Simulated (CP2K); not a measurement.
# Si2N2H7Cl (SMILES N[SiH2][SiH](N)Cl): PM6, part 2 of 2

CP2K 2026.2.

### 3 The distorted shape, same level

molecule.pdb

```
HETATM    1 N    MOL A   1      -0.735   1.178   0.803  1.00  0.00           N
HETATM    2 Si   MOL A   1       0.024   1.682  -0.645  1.00  0.00          SI
HETATM    3 Si   MOL A   1       1.386  -0.009  -1.524  1.00  0.00          SI
HETATM    4 N    MOL A   1       2.303  -0.872  -0.286  1.00  0.00           N
HETATM    5 Cl   MOL A   1       2.819   0.729  -2.815  1.00  0.00          CL
HETATM    6 H    MOL A   1      -0.094   1.107   1.529  1.00  0.00           H
HETATM    7 H    MOL A   1      -1.339   2.002   1.103  1.00  0.00           H
HETATM    8 H    MOL A   1      -0.982   2.109  -1.615  1.00  0.00           H
HETATM    9 H    MOL A   1       0.818   2.893  -0.205  1.00  0.00           H
HETATM   10 H    MOL A   1       0.639  -1.030  -2.221  1.00  0.00           H
HETATM   11 H    MOL A   1       0.773  -2.016   0.776  1.00  0.00           H
HETATM   12 H    MOL A   1       2.882  -1.535  -0.710  1.00  0.00           H
END
```

qs.inp

```
&FORCE_EVAL
  METHOD QS
  &DFT
    &QS
      METHOD PM6
      EPS_DEFAULT 1.0E-10
      &SE
        &COULOMB
          CUTOFF [angstrom] 50
          RC_RANGE [angstrom] 0
        &END COULOMB
        &EXCHANGE
          CUTOFF [angstrom] 50
          RC_RANGE [angstrom] 0
        &END EXCHANGE
      &END SE
    &END QS
    &POISSON
      PERIODIC NONE
      POISSON_SOLVER ANALYTIC
    &END POISSON
    &SCF
      SCF_GUESS ATOMIC
      EPS_SCF 1.0E-07
      MAX_SCF 80
      ADDED_MOS 8
      &DIAGONALIZATION
        ALGORITHM STANDARD
      &END DIAGONALIZATION
      &MIXING
        METHOD DIRECT_P_MIXING
        ALPHA 0.4
      &END MIXING
    &END SCF
    &PRINT
      &MOMENTS
        PERIODIC F
        REFERENCE COM
        MAX_MOMENT 1
      &END MOMENTS
      &MO ON
        ENERGIES T
        OCCUPATION_NUMBERS T
        NDIGITS 6
        &EACH
          QS_SCF 0
        &END EACH
        ADD_LAST NUMERIC
      &END MO
      &HIRSHFELD OFF
      &END HIRSHFELD
    &END PRINT
  &END DFT
  &SUBSYS
    &CELL
      ABC 12.2 12.9 12.3
      PERIODIC NONE
    &END CELL
    &TOPOLOGY
      COORD_FILE_NAME molecule.pdb
      COORD_FILE_FORMAT PDB
      CONN_FILE_FORMAT OFF
      &CENTER_COORDINATES
      &END CENTER_COORDINATES
    &END TOPOLOGY
  &END SUBSYS
&END FORCE_EVAL

&GLOBAL
  PROJECT_NAME qs
  RUN_TYPE ENERGY
  PRINT_LEVEL MEDIUM
&END GLOBAL
```

Command:

```sh
$ OMP_NUM_THREADS=1 cp2k.psmp -i qs.inp > qs.out 2>&1
```

The log of the run:

```text
CP2K| version string:                                       CP2K version 2026.2
 CP2K| Input file name                                                    qs.inp

 GLOBAL| Basis set file name                                           BASIS_SET
 GLOBAL| Potential file name                                           POTENTIAL
 GLOBAL| Coordinate file name                                       molecule.pdb
 GLOBAL| Method name                                                        CP2K
 GLOBAL| Project name                                                         qs
 GLOBAL| Run type                                                         ENERGY
 GLOBAL| FFT library                                                       FFTW3
 GLOBAL| Diagonalization library                                       ScaLAPACK
 GLOBAL| Global print level                                               MEDIUM
 GLOBAL| Total number of message passing processes                             1
 GLOBAL| Number of threads for this process                                    1
 GLOBAL| CPU model name                          AMD EPYC 7R43 64-Core Processor

 CELL| Volume [angstrom^3]:                                          1935.774000
 CELL| Vector a [angstrom]:      12.200     0.000     0.000   |a| =    12.200000
 CELL| Vector b [angstrom]:       0.000    12.900     0.000   |b| =    12.900000
 CELL| Vector c [angstrom]:       0.000     0.000    12.300   |c| =    12.300000
 CELL| Angle (b,c), alpha [degree]:                                    90.000000
 CELL| Angle (a,c), beta  [degree]:                                    90.000000
 CELL| Angle (a,b), gamma [degree]:                                    90.000000
 CELL| Numerically orthorhombic:                                             YES
 CELL| Periodicity                                                          NONE

                                   2008 - 2015

 SEMIEMPIRICAL|                             Coulomb Integral cutoff/taper values
 SEMIEMPIRICAL| Cutoff [a.u.]                                             94.486
 SEMIEMPIRICAL| Taper  [a.u.]                                             94.486
 SEMIEMPIRICAL| Range  [a.u.]                                              0.000

 SEMIEMPIRICAL|                            Exchange Integral cutoff/taper values
 SEMIEMPIRICAL| Cutoff [a.u.]                                             94.486
 SEMIEMPIRICAL| Taper  [a.u.]                                             94.486
 SEMIEMPIRICAL| Range  [a.u.]                                              0.000

 ATOMIC KIND INFORMATION

  1. Atomic kind: N                                     Number of atoms:       2

     Orbital Basis Set                                           Nitrogen_STO-6G

       Number of orbital shell sets:                                           2
       Number of orbital shells:                                               2
       Number of primitive Cartesian functions:                               12
       Number of Cartesian basis functions:                                    4
       Number of spherical basis functions:                                    4
       Norm type:                                                              2

     AE Potential information for                                       Nitrogen
       Gaussian exponent of the core charge distribution:               3.555556
       Electronic configuration (s p d ...):                       2   3   0   0

  2. Atomic kind: SI                                    Number of atoms:       2

     Orbital Basis Set                                            Silicon_STO-6G

       Number of orbital shell sets:                                           3
       Number of orbital shells:                                               3
       Number of primitive Cartesian functions:                               18
       Number of Cartesian basis functions:                                   10
       Number of spherical basis functions:                                    9
       Norm type:                                                              2

     AE Potential information for                                        Silicon
       Gaussian exponent of the core charge distribution:               1.623245
       Electronic configuration (s p d ...):                       2   2   0   0

  3. Atomic kind: CL                                    Number of atoms:       1

     Orbital Basis Set                                           Chlorine_STO-6G

       Number of orbital shell sets:                                           3
       Number of orbital shells:                                               3
       Number of primitive Cartesian functions:                               18
       Number of Cartesian basis functions:                                   10
       Number of spherical basis functions:                                    9
       Norm type:                                                              2

     AE Potential information for                                       Chlorine
       Gaussian exponent of the core charge distribution:               2.040608
       Electronic configuration (s p d ...):                       2   5   0   0

  4. Atomic kind: H                                     Number of atoms:       7

     Orbital Basis Set                                           Hydrogen_STO-6G

       Number of orbital shell sets:                                           1
       Number of orbital shells:                                               1
       Number of primitive Cartesian functions:                                6
       Number of Cartesian basis functions:                                    1
       Number of spherical basis functions:                                    1
       Norm type:                                                              2

     AE Potential information for                                       Hydrogen
       Gaussian exponent of the core charge distribution:              12.500000
       Electronic configuration (s p d ...):                       1   0   0   0

 MOLECULE KIND INFORMATION

 All atoms are their own molecule, skipping detailed information

 TOTAL NUMBERS AND MAXIMUM NUMBERS

  Total number of            - Atomic kinds:                                   4
                             - Atoms:                                         12
                             - Shell sets:                                    20
                             - Shells:                                        20
                             - Primitive Cartesian functions:                120
                             - Cartesian basis functions:                     45
                             - Spherical basis functions:                     42

  Maximum angular momentum of the orbital basis functions:                     2

 MODULE QUICKSTEP: ATOMIC COORDINATES IN ANGSTROM

   Atom Kind Element         X             Y             Z       Z(eff)     Mass
      1    1 N     7      4.593500      7.189500      7.596000   5.0000  14.0067
      2    2 SI   14      5.352500      7.693500      6.148000   4.0000  28.0855
      3    2 SI   14      6.714500      6.002500      5.269000   4.0000  28.0855
      4    1 N     7      7.631500      5.139500      6.507000   5.0000  14.0067
      5    3 CL   17      8.147500      6.740500      3.978000   7.0000  35.4530
      6    4 H     1      5.234500      7.118500      8.322000   1.0000   1.0079
      7    4 H     1      3.989500      8.013500      7.896000   1.0000   1.0079
      8    4 H     1      4.346500      8.120500      5.178000   1.0000   1.0079
      9    4 H     1      6.146500      8.904500      6.588000   1.0000   1.0079
     10    4 H     1      5.967500      4.981500      4.572000   1.0000   1.0079
     11    4 H     1      6.101500      3.995500      7.569000   1.0000   1.0079
     12    4 H     1      8.210500      4.476500      6.083000   1.0000   1.0079

 SCF PARAMETERS         Density guess:                                    ATOMIC
                        --------------------------------------------------------
                        max_scf:                                              80
                        max_scf_history:                                       0
                        max_diis:                                              4
                        --------------------------------------------------------
                        eps_scf:                                        1.00E-07
                        eps_scf_history:                                0.00E+00
                        eps_diis:                                       1.00E-01
                        eps_eigval:                                     1.00E-05
                        --------------------------------------------------------
                        level_shift [a.u.]:                             0.000000
                        added MOs                                         8    0
                        --------------------------------------------------------
                        Mixing method:                           DIRECT_P_MIXING
                        --------------------------------------------------------
                        No outer SCF

 PW_GRID| Information for grid number                                          1
 PW_GRID| Cutoff [a.u.]                                                      1.0
 PW_GRID| spherical cutoff:                                                   NO
 PW_GRID|   Bounds   1             -6       5                Points:          12
 PW_GRID|   Bounds   2             -6       5                Points:          12
 PW_GRID|   Bounds   3             -6       5                Points:          12
 PW_GRID| Volume element (a.u.^3)   7.560         Volume (a.u.^3)     13063.2506
 PW_GRID| Grid span                                                    FULLSPACE

 POISSON| Solver                                                        ANALYTIC
 POISSON| Periodicity                                                       NONE

 Extrapolation method: initial_guess

 Number of electrons:                                                         32
 Number of occupied orbitals:                                                 16
 Number of molecular orbitals:                                                24

 Number of orbital functions:                                                 42
 Number of independent orbital functions:                                     42

 SCF WAVEFUNCTION OPTIMIZATION

  Step     Update method      Time    Convergence         Total energy    Change
  ------------------------------------------------------------------------------
     1 P_Mix/Diag. 0.40E+00    0.0     0.88820414       -24.7645665801 -2.48E+01
     2 P_Mix/Diag. 0.40E+00    0.0     0.39901637       -26.9047139875 -2.14E+00
     3 P_Mix/Diag. 0.40E+00    0.0     0.25875402       -28.4532897744 -1.55E+00
     4 P_Mix/Diag. 0.40E+00    0.0     0.18894354       -29.4919150240 -1.04E+00
     5 P_Mix/Diag. 0.40E+00    0.0     0.12934887       -30.1606454673 -6.69E-01
     6 P_Mix/Diag. 0.40E+00    0.0     0.08606598       -30.5813334512 -4.21E-01
     7 DIIS/Diag.  0.47E-02    0.0     0.11249516       -30.8424728379 -2.61E-01
     8 P_Mix/Diag. 0.40E+00    0.0     0.00613050       -31.2594215952 -4.17E-01
     9 DIIS/Diag.  0.36E-03    0.0     0.00780184       -31.2594694982 -4.79E-05
    10 DIIS/Diag.  0.63E-03    0.0     0.00363630       -31.2596374469 -1.68E-04
    11 DIIS/Diag.  0.97E-03    0.0     0.00306381       -31.2595820560  5.54E-05
    12 DIIS/Diag.  0.60E-03    0.0     0.00626116       -31.2596337352 -5.17E-05
    13 DIIS/Diag.  0.12E-02    0.0     0.01286397       -31.2595102387  1.23E-04
    14 DIIS/Diag.  0.15E-03    0.0     0.00108096       -31.2596805940 -1.70E-04
    15 DIIS/Diag.  0.68E-04    0.0     0.00052904       -31.2596809034 -3.09E-07
    16 DIIS/Diag.  0.25E-04    0.0     0.00027317       -31.2596809613 -5.79E-08
    17 DIIS/Diag.  0.61E-05    0.0     0.00006679       -31.2596809728 -1.15E-08
    18 DIIS/Diag.  0.11E-05    0.0     0.00001050       -31.2596809738 -9.58E-10
    19 DIIS/Diag.  0.46E-06    0.0     0.00000239       -31.2596809739 -9.80E-11
    20 DIIS/Diag.  0.24E-06    0.0     0.00000073       -31.2596809739 -1.45E-11
    21 DIIS/Diag.  0.23E-06    0.0     0.00000089       -31.2596809739 -1.72E-12
    22 DIIS/Diag.  0.17E-06    0.0     0.00000066       -31.2596809739 -1.55E-12
    23 DIIS/Diag.  0.12E-06    0.0     0.00000030       -31.2596809739 -2.13E-13
    24 DIIS/Diag.  0.10E-06    0.0     0.00000027       -31.2596809739 -1.63E-13
    25 DIIS/Diag.  0.12E-06    0.0     0.00000028       -31.2596809739 -2.13E-14
    26 DIIS/Diag.  0.93E-07    0.0     0.00000018       -31.2596809739 -8.53E-14
    27 DIIS/Diag.  0.81E-07    0.0     0.00000008       -31.2596809739 -5.68E-14

  *** SCF run converged in    27 steps ***

  Core-core repulsion energy [eV]:                           1919.49394956304104
  Core Hamiltonian energy [eV]:                             -1354.66265249202547
  Two-electron integral energy [eV]:                        -2830.90095056972268
  Electronic energy [eV]:                                   -2770.11312777688681

  Total energy [eV]:                                         -850.61917821384577

  Atomic reference energy [eV]:                               854.67088249665233
  Heat of formation [kcal/mol]:                                93.43452781716960

 MO| EIGENVALUES AND OCCUPATION NUMBERS
 MO|
 MO|  Index      Eigenvalue [a.u.]        Eigenvalue [eV]             Occupation
 MO|      1              -1.148647             -31.256278               2.000000
 MO|      2              -1.023807             -27.859201               2.000000
 MO|      3              -0.948522             -25.810600               2.000000
 MO|      4              -0.682117             -18.561348               2.000000
 MO|      5              -0.627545             -17.076355               2.000000
 MO|      6              -0.594242             -16.170151               2.000000
 MO|      7              -0.522171             -14.209008               2.000000
 MO|      8              -0.508719             -13.842941               2.000000
 MO|      9              -0.464216             -12.631951               2.000000
 MO|     10              -0.425972             -11.591298               2.000000
 MO|     11              -0.419716             -11.421065               2.000000
 MO|     12              -0.410261             -11.163772               2.000000
 MO|     13              -0.371719             -10.114991               2.000000
 MO|     14              -0.371330             -10.104404               2.000000
 MO|     15              -0.345887              -9.412060               2.000000
 MO|     16              -0.307750              -8.374304               2.000000
 MO|     17              -0.076049              -2.069402               0.000000
 MO|     18              -0.018980              -0.516462               0.000000
 MO|     19               0.000219               0.005965               0.000000
 MO|     20               0.023291               0.633793               0.000000
 MO|     21               0.030374               0.826523               0.000000
 MO|     22               0.044465               1.209944               0.000000
 MO|     23               0.048902               1.330678               0.000000
 MO|     24               0.054219               1.475372               0.000000
 MO| Sum:                                                              32.000000
 MO| E(Fermi):           -0.307750 a.u.         -8.374304 eV
 MO| Band gap:            0.231701 a.u.          6.304902 eV

 POPULATION ANALYSIS

  # Atom   Element   Kind        Atomic population                    Net charge
       1      N         1                 5.654891                     -0.654891
       4      N         1                 5.677598                     -0.677598
       2      SI        2                 3.745058                      0.254942
       3      SI        2                 3.704180                      0.295820
       5      CL        3                 7.253628                     -0.253628
       6      H         4                 0.769831                      0.230169
       7      H         4                 0.759110                      0.240890
       8      H         4                 1.020798                     -0.020798
       9      H         4                 1.029413                     -0.029413
      10      H         4                 1.026073                     -0.026073
      11      H         4                 0.587601                      0.412399
      12      H         4                 0.771820                      0.228180
 # Total charge                          32.000000                      0.000000

 SE_DIPOLE| Dipole type                                             non-periodic
 SE_DIPOLE| Moment [a.u.]           1.11316559       0.89887773      -1.27565725
 SE_DIPOLE| Moment [Debye]          2.82938444       2.28471907      -3.24239700
 SE_DIPOLE| Derivative [a.u.]       0.00000000       0.00000000       0.00000000

 ENERGY| Total FORCE_EVAL ( QS ) energy [hartree]            -31.259680973883953

 MEMORY| Estimated peak process memory [MiB]                                 188

 -------------------------------------------------------------------------------
 ----                             MULTIGRID INFO                            ----
 -------------------------------------------------------------------------------
 total grid count     :          2970              cutoff [a.u.]            1.00

 -------------------------------------------------------------------------------
 -                                                                             -
 -                                T I M I N G                                  -
 -                                                                             -
 -------------------------------------------------------------------------------
 SUBROUTINE                       CALLS  ASD         SELF TIME        TOTAL TIME
                                MAXIMUM       AVERAGE  MAXIMUM  AVERAGE  MAXIMUM
 CP2K                                 1  1.0    0.007    0.007    0.123    0.123
 qs_energies                          1  2.0    0.000    0.000    0.101    0.101
 scf_env_do_scf                       1  3.0    0.000    0.000    0.096    0.096
 scf_env_do_scf_inner_loop           27  4.0    0.001    0.001    0.096    0.096
 qs_scf_new_mos                      27  5.0    0.000    0.000    0.065    0.065
 calculate_dm_sparse                 27  6.0    0.000    0.000    0.034    0.034
 cp_dbcsr_plus_fm_fm_t               27  7.0    0.000    0.000    0.033    0.033
 qs_ks_update_qs_env                 27  5.0    0.000    0.000    0.026    0.026
 dbcsr_multiply_generic              27  8.0    0.001    0.001    0.025    0.025
 rebuild_ks_matrix                   27  6.0    0.000    0.000    0.025    0.025
 build_se_fock_matrix                27  7.0    0.001    0.001    0.025    0.025
 build_fock_matrix_coulomb           27  8.0    0.007    0.007    0.015    0.015
 eigensolver_simple                  27  6.0    0.002    0.002    0.015    0.015
 make_m2s                            54  9.0    0.001    0.001    0.014    0.014
 cp_fm_syevd                         27  7.0    0.000    0.000    0.013    0.013
 -------------------------------------------------------------------------------

 -------------------------------------------------------------------------------
```

Wall time 1.5 s (1 thread of AMD EPYC 7R43 (Zen 3), shared host); peak memory 0.18 GiB.

### 4 Summary of results

The summary covers parts 1 to 2.

At PM6:

| quantity | value |
| --- | --- |
| first shape: total energy | -31.45343 Eh |
| first shape: dipole moment | 2.31 D |
| first shape: HOMO energy | -8.67 eV |
| first shape: LUMO energy | -0.85 eV |
| first shape: HOMO–LUMO gap | 7.81 eV |
| first shape: heat of formation | -28.1 kcal/mol |
| distorted shape: total energy | -31.25968 Eh |
| distorted shape: dipole moment | 4.87 D |
| distorted shape: HOMO energy | -8.37 eV |
| distorted shape: LUMO energy | -2.07 eV |
| distorted shape: HOMO–LUMO gap | 6.30 eV |
| distorted shape: heat of formation | 93.4 kcal/mol |
| energy change with the N4–H11 bond stretched from 1.093 to 2.186 Å | 5.272 eV |

**Reading.** One bond (distorted shape) is far stretched, which a spin-restricted single reference describes badly. With the N4–H11 bond stretched from 1.093 to 2.186 Å the energy rises by 5.27 eV (509 kJ/mol). The first shape isn't relaxed at this level, so the change isn't measured from a minimum. A restricted reference can't describe the breaking bond well at this length.
